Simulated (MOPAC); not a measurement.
# CH4Cl2NOV (SMILES C[N]=[V]([OH])([Cl])[Cl]): PM6-D3H4

What is the vertical ionisation energy of CH4Cl2NOV at PM6-D3H4? 

The calculation is run with MOPAC 23.2.5.

### Step 1. The system as given

CH4Cl2NOV: 10 atoms, total charge 0, spin state singlet. SMILES: `C[N]=[V]([OH])([Cl])[Cl]`. Geometry: optimised at PM6-D3H4. This is one conformer, not always the lowest.

Bond lengths: C1–N2 1.433 Å, N2–V3 1.555 Å, V3–O4 1.717 Å, V3–Cl5 2.201 Å, V3–Cl6 2.201 Å, C1–H7 1.124 Å, C1–H8 1.125 Å, C1–H9 1.125 Å, O4–H10 0.908 Å. Some angles: C1–N2–V3 173.0°, N2–V3–O4 115.3°, N2–V3–Cl5 109.5°, N2–V3–Cl6 109.5°, O4–V3–Cl5 105.1°, O4–V3–Cl6 105.1°, Cl5–V3–Cl6 112.3°, N2–C1–H7 110.7°, N2–C1–H8 109.8°, N2–C1–H9 109.8°.

### Step 2. The harmonic vibrations at PM6-D3H4

Contents of input.mop:

```
PM6-D3H4 THERMO(298,398,100) FORCE AUX(PRECISION=9) THREADS=1
frequencies of CH4Cl2NOV

C -1.460286 1 -1.009988 1 -0.346695 1
N -0.462400 1 -0.022538 1 -0.060946 1
V 0.746883 1 0.907752 1 0.240803 1
O 2.276608 1 0.130141 1 0.290199 1
Cl 0.925661 1 2.420958 1 -1.347815 1
Cl 0.499461 1 1.811631 1 2.232617 1
H -0.994508 1 -2.027690 1 -0.452293 1
H -2.215401 1 -1.040221 1 0.487029 1
H -1.989106 1 -0.750573 1 -1.305442 1
H 3.049843 1 -0.345323 1 0.301226 1
```

Run with:

```sh
$ mopac input.mop
```

input.out:

```text
MOPAC v23.2.5
PM6-D3H4 CALCULATION RESULTS
[...]
           Empirical Formula: C H4 N O V Cl2  =    10 atoms
      MOLECULAR POINT GROUP   :   Cs
[...]
 DIPOLE           X         Y         Z       TOTAL
 POINT-CHG.    -4.475     2.225     0.009     4.998
 HYBRID         2.244     0.584     0.001     2.319
 SUM           -2.231     2.809     0.010     3.587
          GRADIENT NORM =   0.06990
[...]
         ENERGY IS NOT MEANINGFULL. ZERO POINT ENERGY PRINTED
[...]
 FREQUENCY          -150.08         C  1 -- H  7         +33.9% (-99.9%)      0.0%
[...]
 FREQUENCY           104.36         C  1 -- V  3         +22.5% (520.6%)      0.2%
[...]
 FREQUENCY          2499.90         O  4 -- H 10         +99.5% (100.0%)    100.0%
[...]
 FREQUENCY          2636.91         C  1 -- H  7         +65.3% ( 84.1%)     99.6%
[...]
 FREQUENCY          2637.96         C  1 -- H  9         +48.8% ( 72.7%)     98.6%
[...]
 FREQUENCY          2814.37         C  1 -- H  9         +33.5% ( 54.5%)     97.4%
[...]
   TEMP. (K)   PARTITION FUNCTION   H.O.F.    ENTHALPY  HEAT CAPACITY ENTROPY
                                   KCAL/MOL   CAL/MOLE    CAL/K/MOL  CAL/K/MOL
 298.00  VIB.     0.3099D+03                  3890.4592    22.6739    24.4546
         ROT.     0.5481D+06                   888.2803     2.9808    29.2402
         INT.     0.1699D+09                  4778.7395    25.6547    53.6948
         TRA.     0.2103D+28                  1480.4672     4.9680    41.2604
         TOT.                     -136.780    6259.2067    30.6227    94.9551
 298.00  VIB.     0.3099D+03                  3890.4592    22.6739    24.4546
         ROT.     0.5481D+06                   888.2803     2.9808    29.2402
[...]
           FORCE CONSTANT IN CARTESIAN COORDINATES (Millidynes/A)
    ATOM   CHEMICAL       X               Y               Z
   NUMBER   SYMBOL  FORCE CONSTANT  FORCE CONSTANT  FORCE CONSTANT
      1       C        8.082888        5.936846        5.938150
      2       N       11.650906        1.298368        1.364082
      3       V        6.630427        4.119419        2.318783
      4       O        1.144192        5.407945        0.773589
      5      Cl        0.375908        0.310814        0.955218
      6      Cl        0.393567        0.308419        0.939954
      7       H        1.217904        3.612868        0.590124
      8       H        1.138254        1.337969        2.891836
      9       H        1.176939        1.345818        2.845303
     10       H        0.431355        3.332465        0.280261
[...]
 * JOB ENDED NORMALLY *
[...]
```

It took 0.55 s on 1 thread of Arm Neoverse N1, shared host.

### Step 3. The doublet cation: the energy at PM6-D3H4

Contents of input.mop:

```
PM6-D3H4 DOUBLET CHARGE=1 1SCF DISP UHF AUX(PRECISION=6) THREADS=1
CH4Cl2NOV, PM6-D3H4

C     -1.460286 +1    -1.009988 +1    -0.346695 +1
N     -0.462400 +1    -0.022538 +1    -0.060946 +1
V      0.746883 +1     0.907752 +1     0.240803 +1
O      2.276608 +1     0.130141 +1     0.290199 +1
Cl     0.925661 +1     2.420958 +1    -1.347815 +1
Cl     0.499461 +1     1.811631 +1     2.232617 +1
H     -0.994508 +1    -2.027690 +1    -0.452293 +1
H     -2.215401 +1    -1.040221 +1     0.487029 +1
H     -1.989106 +1    -0.750573 +1    -1.305442 +1
H      3.049843 +1    -0.345323 +1     0.301226 +1
```

Run with:

```sh
$ mopac input.mop
```

input.out, shortened:

```text
MOPAC v23.2.5
PM6-D3H4 CALCULATION RESULTS
[...]
           Empirical Formula: C H4 N O V Cl2  =    10 atoms
      MOLECULAR POINT GROUP   :   Cs
[...]
     SCF FIELD WAS ACHIEVED
[...]
                              SUM =         58.12135 KCAL/MOL = FINAL HEAT OF FORMATION
          TOTAL ENERGY            =      -1258.10182 EV
          ELECTRONIC ENERGY       =      -4107.08660 EV
          CORE-CORE REPULSION     =       2848.98478 EV
          COSMO AREA              =        155.19 SQUARE ANGSTROMS
          COSMO VOLUME            =        146.74 CUBIC ANGSTROMS
          IONIZATION POTENTIAL    =         13.962143 EV
          ALPHA SOMO LUMO (EV)    =        -14.482 -5.250
          BETA  SOMO LUMO (EV)    =        -13.962 -7.712
          NO. OF ALPHA ELECTRONS  =         19
          NO. OF BETA  ELECTRONS  =         18
          MOLECULAR WEIGHT        =        167.8962         POINT GROUP:  Cs
[...]
                             CARTESIAN COORDINATES
   1    C       -1.460286000    -1.009988000    -0.346695000
[...]
              NET ATOMIC CHARGES AND DIPOLE CONTRIBUTIONS
  ATOM NO.   TYPE          CHARGE      No. of ELECS.   s-Pop       p-Pop       d-Pop
    1          C          -0.439847        4.4398     1.10783     3.33202
    2          N           0.082618        4.9174     1.56050     3.35688
    3          V           0.775683        4.2243     0.68543     0.90890     2.62999
    4          O          -0.350342        6.3503     1.57117     4.77918
    5         Cl          -0.053558        7.0536     1.99727     5.05527     0.00102
    6         Cl          -0.050130        7.0501     1.99727     5.05184     0.00102
    7          H           0.242057        0.7579     0.75794
    8          H           0.224360        0.7756     0.77564
    9          H           0.222200        0.7778     0.77780
   10          H           0.346958        0.6530     0.65304
 DIPOLE           X         Y         Z       TOTAL
 POINT-CHG.    -1.916    -5.825    -1.176     6.244
 HYBRID         0.818     0.093     0.125     0.833
 SUM           -1.098    -5.732    -1.050     5.930
[...]
                    (S**2)  =    0.786217
[...]
 * JOB ENDED NORMALLY *
[...]
```

Wall time 0.37 s (1 thread of Arm Neoverse N1, shared host).

### Step 4. Results

Level: PM6-D3H4.

| quantity | value |
| --- | --- |
| run 2, PM6-D3H4: heat of formation | -136.8 kcal/mol |
| run 2, PM6-D3H4: lowest harmonic wavenumber | 150i cm⁻¹ (imaginary) |
| run 2, PM6-D3H4: highest harmonic wavenumber | 2814 cm⁻¹ |
| doublet cation: total energy | -46.23439 Eh |
| doublet cation: HOMO energy (over α and β) | -13.96 eV |
| doublet cation: LUMO energy (over α and β) | -7.71 eV |
| doublet cation: dispersion energy | -4.56 kJ/mol |
| doublet cation: heat of formation | 58.1 kcal/mol |
| doublet cation: ⟨S²⟩ | 0.786 |
| vertical ionisation energy (to the doublet cation) | 8.452 eV |

**Reading.** Removing an electron at fixed nuclei costs 8.45 eV (815 kJ/mol). 1 mode is imaginary (lowest 150i cm⁻¹): a first-order saddle point.
